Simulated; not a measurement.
# Bi (Bismuth) (001): surface energy and levels

Program: an electronic-structure code. Level of theory: DFT PBE+D3(BJ), scalar-relativistic, plane waves, PAW. These are calculated values, not measurements.

### Step 1. Starting point

The structure is trigonal, space group R-3m (No. 166). The conventional cell has a = 4.535 Å, b = 4.535 Å, c = 11.645 Å, α = 90.00°, β = 90.00°, γ = 120.00°. Bi (site symmetry 3m) has 6 Bi at 3.09 to 3.45 Å as nearest neighbours.

Structure file:

```
Bi
1.0
     2.26734    1.30905    3.88173
    -2.26734    1.30905    3.88173
     0.00000   -2.61810    3.88173
Bi
2
Direct
  0.23713 0.23713 0.23713
  0.76287 0.76287 0.76287
```

This cell was relaxed beforehand with the same method: volume 34.56 Å³/atom, gap on the mesh none (metal).

### Step 2. Cutting the (001) slab

Miller indices refer to the conventional cell of the relaxed bulk, R-3m (No. 166): a = 4.535 Å, b = 4.535 Å, c = 11.645 Å, α = 90.00°, β = 90.00°, γ = 120.00°.

Cut from the relaxed bulk: a (001) slab of 8 planes, 13.3 Å thick as cut, with 15 Å of vacuum; its outer planes are Bi (top) and Bi (bottom).

The slab as cut. Layers, bottom to top:

| plane | atoms per cell | height over the lowest (Å) |
| --- | --- | --- |
| 1 | Bi | 0.00 |
| 2 | Bi | 1.64 |
| 3 | Bi | 3.88 |
| 4 | Bi | 5.52 |
| 5 | Bi | 7.76 |
| 6 | Bi | 9.40 |
| 7 | Bi | 11.65 |
| 8 | Bi | 13.29 |

### Step 3. Single point on the unrelaxed (001) slab

A dipole layer in the vacuum cancels the field that periodic copies would set up if the slab's two faces differ.

input.yaml

```yaml
crystal:
  lattice:
    - [4.5346855261, 0.0, 0.0]
    - [-2.267342763, 3.9271528638, 0.0]
    - [0.0, 0.0, 28.2862772347]
  atoms:
    - { symbol: Bi, position: [0.3333333333, 0.6666666667, 0.2651462381] }
    - { symbol: Bi, position: [0.6666666667, 0.3333333333, 0.3231630704] }
    - { symbol: Bi, position: [0.0, 0.0, 0.4023764686] }
    - { symbol: Bi, position: [0.3333333333, 0.6666666667, 0.4603933009] }
    - { symbol: Bi, position: [0.6666666667, 0.3333333333, 0.5396066991] }
    - { symbol: Bi, position: [0.0, 0.0, 0.5976235314] }
    - { symbol: Bi, position: [0.3333333333, 0.6666666667, 0.6768369296] }
    - { symbol: Bi, position: [0.6666666667, 0.3333333333, 0.7348537619] }
basis:
  ecutwfc: 420
kpoints:
  mp_grid: { grid: [9, 9, 1] }
hamiltonian:
  xc: pbe
  dispersion: d3bj
scf:
  occupations: { method: gaussian, width: 0.1 }
output:
  forces: true
  stress: true
  eigenvalues: true
  write_density: true
  write_potential: true
  elf: true
  volumetric_format: npy
efield:
  axis: 3
  dipole_correction: true
```

The run is started by

```
> dft run input.yaml --threads 1 --pin off --max-ram 2560MiB --backend cpu --events-out ev --progress --plain --runs-dir out
```

What time and memory should one allow on 1 thread of Intel Xeon Platinum 8259CL at 2.50GHz (Skylake/Cascade Lake), shared host?

About 48 s, with a peak of 0.79 GiB.
